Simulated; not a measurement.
# Cl on a two-dimensional sheet of ZrS₂ of the 1H type: a probe moved over the surface at fixed height, part 2 of 4

A grid of calculations on Cl on a two-dimensional sheet of ZrS₂ of the 1H type (3 atoms of substrate and one adsorbate in a 1 × 1 cell), to see where the energy is lowest and how it rises around there.

DFT PBE+D3(BJ), scalar-relativistic, plane waves, PAW.

## (6) Point (0/6, 1/6) of the map's two axes

Contents of input.yaml:

```yaml
crystal:
  lattice:
    - [3.5417233247, 0.0, 0.0]
    - [-1.7708616623, 3.0672223724, 0.0]
    - [0.0, 0.0, 20.4514113202]
  atoms:
    - { symbol: Zr, position: [0.0, 0.0, 0.2726318283] }
    - { symbol: S, position: [0.3333333333, 0.6666666667, 0.3496781326] }
    - { symbol: S, position: [0.3333333333, 0.6666666667, 0.195585524] }
    - { symbol: Cl, position: [0.3333333333, 0.8333333333, 0.51103619], spin: 1.0 }
basis:
  ecutwfc: 420
kpoints:
  mp_grid: { grid: [9, 9, 1] }
hamiltonian:
  xc: pbe
  pseudopotentials: { kind: paw, paw: { folder: soft_1 } }
  dispersion: d3bj
scf:
  occupations: { method: gaussian, width: 0.05 }
output:
  forces: true
  eigenvalues: true
  populations: true
magnetization:
  spin_polarized: true
efield:
  axis: 3
  dipole_correction: true
  ramp_width: 0.04
```

Launch:

```
$ dft run input.yaml --threads 1 --pin off --max-ram 3072MiB --backend cpu --events-out ev --progress --plain --runs-dir out
```

What it wrote:

```text
[... 43 lines left out ...]
SCF 1 converged in 12 iterations: F = -7071.487678 eV  dr2 = 7.55e-9
SCF converged after 12 iterations
Magnetization: 1.0000 μB (16.0000 up, 15.0000 down)
Absolute magnetization: 1.0205 μB (∫|ρ↑−ρ↓|, with the PAW one-centre terms)
Spin contamination: 0.0027 ħ² per cell (⟨S²⟩ above its minimum at these occupations)
Per-site moments (μB) at R_I (Å): [(-0.003531745115890642, 1.0648666816766517), (0.04054007931285369, 1.064866681676652), (0.028345987377097228, 1.0648666816766517), (0.8868294526841142, 1.3828559717075741)]
Free energy (F): -7071.487678 eV
Harris-Foulkes:  -7071.487678 eV  (|F-HF|=2.00e-9)
Internal energy: -7071.481304 eV  (E = F + TS)
E sigma→0 (E₀):  -7071.484491 eV
Entropy (-TS):   -0.006374 eV (-1.594 meV/atom)
Fermi energy:    -2.042949 eV
Dipole field:    D = -0.077934 V/Å  (p = -0.095686 e·Å, saw-weighted, corrected)
Work function:   Φ+ = 8.1311 eV   Φ− = 6.5372 eV
Levels:          The Fermi level and band energies are counted from a zero that moves with the ramp; work functions are not
--- Per-component energies (eV) ---
  E_band       = -424.388523
  E_kinetic    = 676.255069
  E_local      = -11901.221969  (includes V_loc(G=0)·N_el)
  E_nonlocal   = 173.624002
  E_hartree    = 5602.951259
  E_xc         = -438.096545
  E_vxc        = -461.935948  (∫ρ·V_xc dr)
  E_paw        = -4839.291780  (= ΣΔE_a)
  E_vpaw       = -115.690737  (= ΣTr[D̂ρ^β])
  E_aug_tail   = 0.000087  (compensation charges beyond the density's cutoff)
  E_efield     = 0.003729  (sawtooth field / dipole correction)
  E_vefield    = -1.318980  (∫n·V_field dr)
  E_ewald      = 3655.230821
  E_disp       = -0.935976  (pairwise vdW)
  E_smearing   = -0.006374  (= −TS)
  E_closure    = -0.000000  (closes the sum)
  Σ components = -7071.487678   (vs F -7071.487678, Δ=0.00e0)
--- Forces (eV/Å), atoms counted from 1 ---
  atom   1  Zr     0.00521457    -0.01125902     0.23246482
  atom   2  S      0.01790661    -0.02739546    -0.15369657
  atom   3  S     -0.01229426     0.01464782    -0.04006084
  atom   4  Cl    -0.01082794     0.02400689    -0.03871534
  max |Σ_I F_I| component: 7.93e-6 eV/Å
--- Band table (eV; the first three rows and the last of 82) ---
  k-point 0 ↑: bands = ["-50.7801", "-28.8080", "-28.7053", "-28.7006", "-15.7199", "-14.6483", "-13.4473", "-6.1654", "-3.8566", "-3.8553", "-3.5666", "-2.9049", "-2.9030", "-2.4722", "-2.4658", "-2.3859", "0.1807", "1.5176", "1.5195", "1.6207"]
  k-point 1 ↑: bands = ["-50.7766", "-28.7986", "-28.7434", "-28.7141", "-15.6757", "-14.5274", "-13.4268", "-6.0124", "-4.2253", "-3.7386", "-3.6537", "-3.1883", "-3.1059", "-2.7384", "-2.5232", "-2.2468", "-0.1231", "1.4863", "1.5531", "1.6185"]
  k-point 2 ↑: bands = ["-50.7678", "-28.8489", "-28.7748", "-28.7372", "-15.5605", "-14.2115", "-13.3726", "-5.6892", "-4.8946", "-4.1723", "-3.5351", "-3.4491", "-3.4266", "-3.1746", "-2.6538", "-2.2890", "-0.8131", "1.4759", "1.7056", "1.8103"]
  k-point 40 ↓: bands = ["-50.7558", "-29.0112", "-28.7991", "-28.7358", "-14.3824", "-13.5895", "-13.2250", "-5.9131", "-5.1331", "-4.8457", "-4.0352", "-3.3196", "-3.2407", "-2.8599", "-2.0982", "-1.9186", "-1.2636", "1.7243", "2.0569", "2.5269"]
--- Löwdin populations: 4 sites ---
  site symbol       q [e]    m [muB]
     0     Zr     11.2766    -0.0114
     1      S      6.2208     0.0524
     2      S      6.2864     0.0406
     3     Cl      7.0561     0.9193
  spilling = 0.005167 (of n_electrons = 31.000000)
```

It took 54 s on 1 thread of Arm Neoverse V1, shared host; peak memory 0.58 GiB.

Read from this run: work function 8.13 eV (top face), 6.54 eV (bottom face); dipole along +c -0.096 e·Å per cell.

## (7) Point (0/6, 3/6) of the map's two axes

Changes to input.yaml since step 6:

```diff
@@ -9,3 +9,3 @@
     - { symbol: S, position: [0.3333333333, 0.6666666667, 0.195585524] }
-    - { symbol: Cl, position: [0.3333333333, 0.8333333333, 0.51103619], spin: 1.0 }
+    - { symbol: Cl, position: [0.3333333333, 1.1666666667, 0.51103619], spin: 1.0 }
 basis:
```

Launch:

```
$ dft run input.yaml --threads 1 --pin off --max-ram 3072MiB --backend cpu --events-out ev --progress --plain --runs-dir out
```

What it wrote:

```text
Warning: RAYON_NUM_THREADS=1 ignored (pool sized by the plan → 1); use --threads N
Engine: dft, aarch64-unknown-linux-gnu
Pseudopotentials: kind: paw
Pseudopotential: Zr, paw, valence charge 12, recommended cutoff 420 eV (normal), <dir>
Pseudopotential: S, paw, valence charge 6, recommended cutoff 420 eV (normal), <dir>
Pseudopotential: Cl, paw, valence charge 7, recommended cutoff 420 eV (normal), <dir>
Functional definition: PBE
  parameter kappa = 0.804
  parameter beta = 0.06672455060314922
  exchange = pbe_x(kappa = kappa, mu = beta*pi^2/3)
  correlation = pbe_c(beta = beta)
Crystal: 4 atoms, lattice volume = 222.169 Å³
Basis set: ecut = 420 eV, 4311 PW (Γ), exchange–correlation on 48×48×288 points (8 copies of the dense FFT grid, shifted against one another)
Bands: 20, of which v1, the nominal top of the filled ones, is band 16 counted from 1 (15 counted from 0)
Symmetry: 2 space group operations
k-points: 25 of 81 (time reversal used)
Non-local potential: Zr, projectors of the file, l = 0: 3, l = 1: 2, l = 2: 2, l = 3: 1
Non-local potential: S, projectors of the file, l = 0: 2, l = 1: 2, l = 2: 1
Non-local potential: Cl, projectors of the file, l = 0: 2, l = 1: 2, l = 2: 1
PAW form: soft (Blöchl's): semilocal exchange-correlation on the pseudo side does not see the compensation charge
PAW one-centre angular grid: Zr, 590 points (default); XC on 64 Gauss nodes
PAW one-centre angular grid: S, 110 points (default); XC on 64 Gauss nodes
PAW one-centre angular grid: Cl, 110 points (default); XC on 64 Gauss nodes
Starting moments: Σ|m| = 1 μB on 1 of 4 sites
Initial wavefunctions: pseudopotential atomic-orbital guess
Functional: x = pbe(κ = 0.804, μ = 0.2195149727645171), c = pbe(β = 0.06672455060314922)
SCF iter   1: F=—  HF=-7072.221654 eV  |F-HF|=—  |Δ(HF+E_count)|=         —  Δρ=1.52e-2 (↑1.40e-2 ↓1.52e-2)  dr2=2.89e0  dr2_m=2.43e-2  M=1.000 μB ∫|m|=1.004 μB  β_m=1.00  ethr=3.10e-3  p=-0.000 e·Å  D=-4.16e-7 V/Å  ΔV_dip=0.00 eV  dr2_dipole=1.83e-3  V_vac-E_F(+/−)=7.92/7.92 eV  ⟨swp⟩=11.7  Hψ=7286  notcnv=0
Mixer restart at iter 1: flushing history
efield: sawtooth ramp at fractional position 0.8333 (placed from the atoms, in the widest stretch of the axis that holds none; the zero of the levels goes with the place), width 0.0400; the density the first Hamiltonian is built on has a dipole p = -0.000 e·Å; the dipole correction subtracts the counter field D = -4.16e-7 V/Å, which shifts the + side's vacuum level by +0.00 eV against the − side's; the planar-averaged density in the ramp window peaks in size at 5.6e-7 e/Å³
preconditioner: auto → LDOS  [metal: Δε(μ)=0.017 eV  Ē_g=8.000 eV  σ=0.050 eV  W_gap=0.18  n_scr=12 (ndim 8)  ℏωp=11.9 eV  f_vac=0.515  D(μ)=4.36/eV (n_scr^D=12)]
spin=Collinear: LDOS preconditioning applied to the charge; magnetization (m = ρ↑ − ρ↓) channel mixes plain (no charge-response kernel on spin).
SCF iter   2: F=—  HF=-7071.601354 eV  |F-HF|=—  |Δ(HF+E_count)|=   6.20e-1  Δρ=8.54e-3 (↑7.10e-3 ↓8.54e-3)  dr2=6.04e-1  dr2_m=6.77e-3  M=1.000 μB ∫|m|=1.010 μB  β_m=0.40  ethr=3.10e-3  p=-0.036 e·Å  D=-2.94e-2 V/Å  ΔV_dip=0.60 eV  dr2_dipole=4.16e-4  V_vac-E_F(+/−)=8.02/7.42 eV  ⟨swp⟩=3.0  Hψ=2220  notcnv=0  defer=12
density mixer auto → msr1: a metal under ldos (density of states about μ 1.23 of a free-electron gas's, 12 screened modes)
SCF iter   3: F=—  HF=-7071.510397 eV  |F-HF|=—  |Δ(HF+E_count)|=   9.10e-2  Δρ=3.47e-3 (↑3.34e-3 ↓3.47e-3)  dr2=8.50e-2  dr2_m=5.31e-4  M=0.998 μB ∫|m|=1.013 μB  β_m=0.45  ethr=1.95e-3  p=-0.078 e·Å  D=-6.37e-2 V/Å  ΔV_dip=1.30 eV  dr2_dipole=1.64e-3  V_vac-E_F(+/−)=8.12/6.82 eV  ⟨swp⟩=2.1  Hψ=1646  notcnv=0  defer=12
SCF iter   4: F=—  HF=-7071.509153 eV  |F-HF|=—  |Δ(HF+E_count)|=   1.24e-3  Δρ=1.40e-3 (↑1.40e-3 ↓1.37e-3)  dr2=1.29e-2  dr2_m=4.84e-4  M=0.995 μB ∫|m|=1.013 μB  β_m=0.53  ethr=2.74e-4  p=-0.088 e·Å  D=-7.14e-2 V/Å  ΔV_dip=1.46 eV  dr2_dipole=5.17e-4  V_vac-E_F(+/−)=8.17/6.71 eV  ⟨swp⟩=2.3  Hψ=1874  notcnv=0  defer=13
SCF iter   5: F=—  HF=-7071.510762 eV  |F-HF|=—  |Δ(HF+E_count)|=   1.61e-3  Δρ=5.79e-4 (↑3.34e-4 ↓5.79e-4)  dr2=1.14e-3  dr2_m=3.05e-4  M=0.994 μB ∫|m|=1.011 μB  β_m=0.74  ethr=4.17e-5  p=-0.093 e·Å  D=-7.57e-2 V/Å  ΔV_dip=1.55 eV  dr2_dipole=3.10e-4  V_vac-E_F(+/−)=8.20/6.66 eV  ⟨swp⟩=2.8  Hψ=1645  notcnv=0  defer=13
SCF iter   6: F=—  HF=-7071.511265 eV  |F-HF|=—  |Δ(HF+E_count)|=   5.03e-4  Δρ=2.21e-4 (↑1.34e-4 ↓2.21e-4)  dr2=3.75e-4  dr2_m=5.07e-5  M=0.996 μB ∫|m|=1.014 μB  β_m=0.87  ethr=3.69e-6  p=-0.094 e·Å  D=-7.70e-2 V/Å  ΔV_dip=1.57 eV  dr2_dipole=1.86e-4  V_vac-E_F(+/−)=8.22/6.65 eV  ⟨swp⟩=2.0  Hψ=1574  notcnv=0  defer=13
SCF iter   7: F=—  HF=-7071.511311 eV  |F-HF|=—  |Δ(HF+E_count)|=   4.67e-5  Δρ=6.13e-5 (↑6.13e-5 ↓5.86e-5)  dr2=1.41e-4  dr2_m=5.06e-7  M=0.997 μB ∫|m|=1.017 μB  β_m=0.78  ethr=1.21e-6  p=-0.096 e·Å  D=-7.82e-2 V/Å  ΔV_dip=1.60 eV  dr2_dipole=5.59e-5  V_vac-E_F(+/−)=8.24/6.64 eV  ⟨swp⟩=2.0  Hψ=1607  notcnv=0  defer=13
SCF iter   8: F=—  HF=-7071.511302 eV  |F-HF|=—  |Δ(HF+E_count)|=   9.10e-6  Δρ=3.93e-5 (↑2.65e-5 ↓3.93e-5)  dr2=1.52e-5  dr2_m=4.90e-7  M=0.998 μB ∫|m|=1.018 μB  β_m=0.72  ethr=4.54e-7  p=-0.096 e·Å  D=-7.86e-2 V/Å  ΔV_dip=1.61 eV  dr2_dipole=2.96e-6  V_vac-E_F(+/−)=8.24/6.64 eV  ⟨swp⟩=1.0  Hψ=1008  notcnv=0  defer=13
SCF iter   9: F=—  HF=-7071.511302 eV  |F-HF|=—  |Δ(HF+E_count)|=   4.32e-7  Δρ=6.01e-6 (↑4.53e-6 ↓6.01e-6)  dr2=2.00e-6  dr2_m=7.84e-9  M=0.998 μB ∫|m|=1.018 μB  β_m=0.86  ethr=4.91e-8  p=-0.097 e·Å  D=-7.87e-2 V/Å  ΔV_dip=1.61 eV  dr2_dipole=1.08e-6  V_vac-E_F(+/−)=8.24/6.64 eV  ⟨swp⟩=2.2  Hψ=1469  notcnv=0  defer=13
SCF iter  10: F=—  HF=-7071.511302 eV  |F-HF|=—  |Δ(HF+E_count)|=   1.56e-7  Δρ=3.53e-6 (↑1.48e-6 ↓3.53e-6)  dr2=8.88e-8  dr2_m=8.44e-9  M=0.998 μB ∫|m|=1.018 μB  β_m=0.88  ethr=6.45e-9  p=-0.097 e·Å  D=-7.88e-2 V/Å  ΔV_dip=1.61 eV  dr2_dipole=1.18e-8  V_vac-E_F(+/−)=8.25/6.64 eV  ⟨swp⟩=1.7  Hψ=1172  notcnv=0  defer=13
SCF iter  11: F=—  HF=-7071.511302 eV  |F-HF|=—  |Δ(HF+E_count)|=   5.49e-8  Δρ=9.77e-7 (↑9.77e-7 ↓8.70e-7)  dr2=7.23e-9  dr2_m=3.89e-10  M=0.998 μB ∫|m|=1.018 μB  β_m=0.80  ethr=2.86e-10  p=-0.097 e·Å  D=-7.88e-2 V/Å  ΔV_dip=1.61 eV  dr2_dipole=2.38e-10  V_vac-E_F(+/−)=8.25/6.64 eV  ⟨swp⟩=2.9  Hψ=1938  notcnv=0  defer=13
SCF iter  12: F=-7071.511302 eV  HF=-7071.511302 eV  |F-HF|=1.21e-9  |Δ(HF+E_count)|=   6.72e-9  Δρ=3.14e-7 (↑2.61e-7 ↓3.14e-7)  dr2=7.96e-10  dr2_m=6.09e-11  M=0.998 μB ∫|m|=1.018 μB  ethr=2.33e-11  p=-0.097 e·Å  D=-7.88e-2 V/Å  ΔV_dip=1.61 eV  dr2_dipole=2.74e-11  V_vac-E_F(+/−)=8.25/6.64 eV  ⟨swp⟩=4.7  Hψ=3799  notcnv=0
SCF 1 converged in 12 iterations: F = -7071.511302 eV  dr2 = 7.96e-10
SCF converged after 12 iterations
Magnetization: 0.9977 μB (15.9988 up, 15.0012 down)
Absolute magnetization: 1.0179 μB (∫|ρ↑−ρ↓|, with the PAW one-centre terms)
Spin contamination: 0.0024 ħ² per cell (⟨S²⟩ above its minimum at these occupations)
Per-site moments (μB) at R_I (Å): [(-0.003442869337047674, 1.0648666817318904), (0.03146494399213224, 1.0648666817318906), (0.025976485322665086, 1.0648666817318904), (0.9096942763837449, 1.460960871440554)]
Free energy (F): -7071.511302 eV
Harris-Foulkes:  -7071.511302 eV  (|F-HF|=1.21e-9)
Internal energy: -7071.508303 eV  (E = F + TS)
E sigma→0 (E₀):  -7071.509802 eV
Entropy (-TS):   -0.002999 eV (-0.750 meV/atom)
Fermi energy:    -2.149432 eV
Dipole field:    D = -0.078812 V/Å  (p = -0.096764 e·Å, saw-weighted, corrected)
Work function:   Φ+ = 8.2468 eV   Φ− = 6.6350 eV
Levels:          The Fermi level and band energies are counted from a zero that moves with the ramp; work functions are not
--- Per-component energies (eV) ---
  E_band       = -424.439776
  E_kinetic    = 676.115444
  E_local      = -11898.795738  (includes V_loc(G=0)·N_el)
  E_nonlocal   = 173.595330
  E_hartree    = 5601.777925
  E_xc         = -438.067866
  E_vxc        = -461.890186  (∫ρ·V_xc dr)
  E_paw        = -4839.286037  (= ΣΔE_a)
  E_vpaw       = -115.685555  (= ΣTr[D̂ρ^β])
  E_aug_tail   = 0.000087  (compensation charges beyond the density's cutoff)
  E_efield     = 0.003813  (sawtooth field / dipole correction)
  E_vefield    = -1.333756  (∫n·V_field dr)
  E_ewald      = 3654.086609
  E_disp       = -0.937868  (pairwise vdW)
  E_smearing   = -0.002999  (= −TS)
  E_closure    = -0.000000  (closes the sum)
  Σ components = -7071.511302   (vs F -7071.511302, Δ=0.00e0)
--- Forces (eV/Å), atoms counted from 1 ---
  atom   1  Zr    -0.00635797    -0.00367078     0.21291385
  atom   2  S      0.00223553     0.00129068    -0.10071196
  atom   3  S     -0.00016088    -0.00009288    -0.02377398
  atom   4  Cl     0.00428363     0.00247316    -0.08843026
  max |Σ_I F_I| component: 2.35e-6 eV/Å
--- Band table (eV; the first three rows and the last of 50) ---
  k-point 0 ↑: bands = ["-50.7761", "-28.8042", "-28.6981", "-28.6978", "-15.7820", "-14.6285", "-13.4238", "-6.1328", "-3.8408", "-3.8403", "-3.4680", "-2.8891", "-2.8863", "-2.5993", "-2.5691", "-2.4279", "0.1741", "1.5306", "1.5308", "1.6366"]
  k-point 1 ↑: bands = ["-50.7726", "-28.7948", "-28.7402", "-28.7072", "-15.7375", "-14.5075", "-13.4033", "-5.9786", "-4.2094", "-3.7231", "-3.5802", "-3.1433", "-3.0885", "-2.8767", "-2.6318", "-2.2762", "-0.1236", "1.4957", "1.5675", "1.6313"]
  k-point 2 ↑: bands = ["-50.7638", "-28.8457", "-28.7709", "-28.7302", "-15.6214", "-14.1914", "-13.3492", "-5.6565", "-4.8722", "-4.1439", "-3.5278", "-3.5051", "-3.4234", "-3.1213", "-2.7661", "-2.3395", "-0.8057", "1.4886", "1.7116", "1.8185"]
  k-point 24 ↓: bands = ["-50.7483", "-29.0393", "-28.8056", "-28.7230", "-14.3692", "-13.4420", "-13.1825", "-6.0353", "-5.3388", "-4.7858", "-4.0525", "-3.4744", "-3.2799", "-2.8053", "-2.2374", "-2.0257", "-1.1387", "1.6897", "2.3087", "2.8574"]
--- Löwdin populations: 4 sites ---
  site symbol       q [e]    m [muB]
     0     Zr     11.2723    -0.0095
     1      S      6.2261     0.0413
     2      S      6.2871     0.0376
     3     Cl      7.0545     0.9286
  spilling = 0.005164 (of n_electrons = 31.000000)
```

Run time: 33 s. Hardware: 1 thread of Arm Neoverse V1, shared host; peak memory 0.48 GiB.

From the log: work function 8.25 eV (top face), 6.64 eV (bottom face); dipole along +c -0.097 e·Å per cell.

## (8) Point (2/6, 1/6) of the map's two axes

Changes to input.yaml since step 7:

```diff
@@ -9,3 +9,3 @@
     - { symbol: S, position: [0.3333333333, 0.6666666667, 0.195585524] }
-    - { symbol: Cl, position: [0.3333333333, 1.1666666667, 0.51103619], spin: 1.0 }
+    - { symbol: Cl, position: [0.6666666667, 0.8333333333, 0.51103619], spin: 1.0 }
 basis:
```

Launch:

```
$ dft run input.yaml --threads 1 --pin off --max-ram 3072MiB --backend cpu --events-out ev --progress --plain --runs-dir out
```

What it wrote:

```text
[... 43 lines left out ...]
SCF 1 converged in 12 iterations: F = -7071.498251 eV  dr2 = 3.33e-9
SCF converged after 12 iterations
Magnetization: 0.9998 μB (15.9999 up, 15.0001 down)
Absolute magnetization: 1.0200 μB (∫|ρ↑−ρ↓|, with the PAW one-centre terms)
Spin contamination: 0.0023 ħ² per cell (⟨S²⟩ above its minimum at these occupations)
Per-site moments (μB) at R_I (Å): [(-0.0037749493138215903, 1.0648666817318904), (0.035720272271279656, 1.0648666817318906), (0.02802990030037314, 1.0648666817318904), (0.8992131527350447, 1.4250855366694684)]
Free energy (F): -7071.498251 eV
Harris-Foulkes:  -7071.498251 eV  (|F-HF|=4.00e-9)
Internal energy: -7071.494188 eV  (E = F + TS)
E sigma→0 (E₀):  -7071.496219 eV
Entropy (-TS):   -0.004063 eV (-1.016 meV/atom)
Fermi energy:    -2.105416 eV
Dipole field:    D = -0.079451 V/Å  (p = -0.097549 e·Å, saw-weighted, corrected)
Work function:   Φ+ = 8.2114 eV   Φ− = 6.5865 eV
Levels:          The Fermi level and band energies are counted from a zero that moves with the ramp; work functions are not
--- Per-component energies (eV) ---
  E_band       = -424.503661
  E_kinetic    = 676.198457
  E_local      = -11899.989601  (includes V_loc(G=0)·N_el)
  E_nonlocal   = 173.613930
  E_hartree    = 5602.318577
  E_xc         = -438.092236
  E_vxc        = -461.925794  (∫ρ·V_xc dr)
  E_paw        = -4839.290729  (= ΣΔE_a)
  E_vpaw       = -115.690285  (= ΣTr[D̂ρ^β])
  E_aug_tail   = 0.000087  (compensation charges beyond the density's cutoff)
  E_efield     = 0.003875  (sawtooth field / dipole correction)
  E_vefield    = -1.344511  (∫n·V_field dr)
  E_ewald      = 3654.680350
  E_disp       = -0.936897  (pairwise vdW)
  E_smearing   = -0.004063  (= −TS)
  E_closure    = 0.000000  (closes the sum)
  Σ components = -7071.498251   (vs F -7071.498251, Δ=0.00e0)
--- Forces (eV/Å), atoms counted from 1 ---
  atom   1  Zr    -0.00818623    -0.00472632     0.22024160
  atom   2  S     -0.03529206    -0.02037588    -0.13260108
  atom   3  S      0.02142034     0.01236704    -0.02908704
  atom   4  Cl     0.02205554     0.01273377    -0.05853028
  max |Σ_I F_I| component: 2.32e-5 eV/Å
--- Band table (eV; the first three rows and the last of 50) ---
  k-point 0 ↑: bands = ["-50.7828", "-28.8109", "-28.7075", "-28.7028", "-15.7484", "-14.6433", "-13.4404", "-6.1534", "-3.8541", "-3.8529", "-3.5098", "-2.8993", "-2.8979", "-2.5399", "-2.5223", "-2.4066", "0.1725", "1.5189", "1.5207", "1.6239"]
  k-point 1 ↑: bands = ["-50.7793", "-28.8016", "-28.7465", "-28.7153", "-15.7041", "-14.5223", "-13.4198", "-6.0000", "-4.2221", "-3.7374", "-3.6111", "-3.1759", "-3.0933", "-2.8004", "-2.5884", "-2.2628", "-0.1279", "1.4860", "1.5557", "1.6186"]
  k-point 2 ↑: bands = ["-50.7705", "-28.8519", "-28.7777", "-28.7384", "-15.5887", "-14.2062", "-13.3656", "-5.6775", "-4.8880", "-4.1599", "-3.5350", "-3.4616", "-3.4317", "-3.1610", "-2.7158", "-2.3089", "-0.8148", "1.4778", "1.7030", "1.8083"]
  k-point 24 ↓: bands = ["-50.7553", "-29.0491", "-28.8113", "-28.7299", "-14.3434", "-13.4537", "-13.1971", "-6.0485", "-5.3511", "-4.8036", "-4.0646", "-3.4526", "-3.2932", "-2.8322", "-2.1882", "-2.0210", "-1.1278", "1.6796", "2.2990", "2.8343"]
--- Löwdin populations: 4 sites ---
  site symbol       q [e]    m [muB]
     0     Zr     11.2744    -0.0108
     1      S      6.2232     0.0467
     2      S      6.2866     0.0404
     3     Cl      7.0556     0.9240
  spilling = 0.005168 (of n_electrons = 31.000000)
```

Wall time 37 s (1 thread of Arm Neoverse V1, shared host); peak memory 0.49 GiB.

Read from this run: work function 8.21 eV (top face), 6.59 eV (bottom face); dipole along +c -0.098 e·Å per cell.

(Part 2 of 4 ends here.)
